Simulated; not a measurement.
# TaIn2H6: from a guess to a relaxed structure, part 3 of 3

Aim: relax a trial structure of TaIn2H6 and see where it ends.

DFT PBE, scalar-relativistic, plane waves, PAW. Earlier steps stand in the parts before.

**5. Changing settings: occupations.width 0.001, eigensolver.kind davidson**

Contents of input.yaml:

```yaml
crystal:
  lattice:
    - [0.0, 3.623645718, 3.623645718]
    - [3.623645718, 0.0, 3.623645718]
    - [3.623645718, 3.623645718, 0.0]
  atoms:
    - { symbol: Ta, position: [0.0, 0.0, 0.0] }
    - { symbol: In, position: [0.25, 0.25, 0.25] }
    - { symbol: In, position: [0.75, 0.75, 0.75] }
    - { symbol: H, position: [0.2569524623, 0.7430475377, 0.2569524623] }
    - { symbol: H, position: [0.2569524623, 0.7430475377, 0.7430475377] }
    - { symbol: H, position: [0.2569524623, 0.2569524623, 0.7430475377] }
    - { symbol: H, position: [0.7430475377, 0.2569524623, 0.7430475377] }
    - { symbol: H, position: [0.7430475377, 0.2569524623, 0.2569524623] }
    - { symbol: H, position: [0.7430475377, 0.7430475377, 0.2569524623] }
basis:
  ecutwfc: 420
kpoints:
  mp_grid: { grid: [10, 10, 10] }
hamiltonian:
  xc: pbe
scf:
  occupations: { method: gaussian, width: 0.001 }
  eigensolver: { kind: davidson }
output:
  forces: true
  eigenvalues: true
  stress: true
```

Started as:

```
$ dft run input.yaml --threads 1 --pin off --max-ram 2560MiB --backend cpu --events-out ev --progress --plain --runs-dir out
```

Standard output, cut to the lines that bear on the results:

```text
Warning: RAYON_NUM_THREADS=1 ignored (pool sized by the plan → 1); use --threads N
[...]
Pseudopotentials: kind: paw
Pseudopotential: Ta, paw, valence charge 13, recommended cutoff 420 eV (normal), Ta.paw
Pseudopotential: In, paw, valence charge 13, recommended cutoff 420 eV (normal), In.paw
Pseudopotential: H, paw, valence charge 1, recommended cutoff 420 eV (normal), H.paw
Functional definition: PBE
[...]
Crystal: 9 atoms, lattice volume = 95.163 Å³
[...]
  atom   5  H      0.00472673     0.00000000     0.00000000
  atom   6  H     -0.00000000    -0.00000000    -0.00472673
  atom   7  H     -0.00000000     0.00472673    -0.00000000
  atom   8  H     -0.00472673    -0.00000000    -0.00000000
[...]
--- Stress (GPa, compression-positive) ---
       -0.031855      -0.000000       0.000000
       -0.000000      -0.031855      -0.000000
        0.000000       0.000000      -0.031855
  P = ⅓ Tr σ = -0.0319 GPa (-0.319 kbar)
--- Band table (eV; the first three rows and the last of 47) ---
[... band rows left out ...]
[...]
```

It took 21 s on 1 thread of Arm Neoverse N1, shared host; peak memory 0.4 GiB.

| run | ending | energy change | pressure (GPa) | gap (eV) | force (eV/Å) | cycles | time |
| --- | --- | --- | --- | --- | --- | --- | --- |
| step 4 | converged | 0 | 0.0 | 0.00 | 0.00 | - | 92 s |
| variant | converged | +0.2 meV/atom (σ→0) | 0.0 | 0.00 | 0.00 | 6 | 21 s |

Changing the smearing and solver leaves the energy as it was (+0.2 meV/atom).

**6. Outcome**

The summary covers parts 1 to 3. Changes of volume or cell count from the first structure of part 1.

```
                                                              quantity                                                                      value
                                symmetry at the end (tolerance 0.05 Å)                                                space group Fm-3m (No. 225)
                                                     conventional cell  a = 7.247 Å, b = 7.247 Å, c = 7.247 Å, α = 90.00°, β = 90.00°, γ = 90.00°
                                                                volume                                                              10.57 Å³/atom
energy over the elements (uncorrected; H, N, O, F and Cl as molecules)                                                              +0.24 eV/atom
                                                       gap on the mesh                                                               none (metal)
```

**Reading.** The symmetry goes from space group R-3m (No. 166) to space group Fm-3m (No. 225), and the volume per atom shrinks by 51.1 % from the first guess. With a positive formation energy it can't be a ground state. No finished test with a distortion of lower symmetry is shown, so the end may be a saddle point. Spin-orbit coupling is left out for Ta.
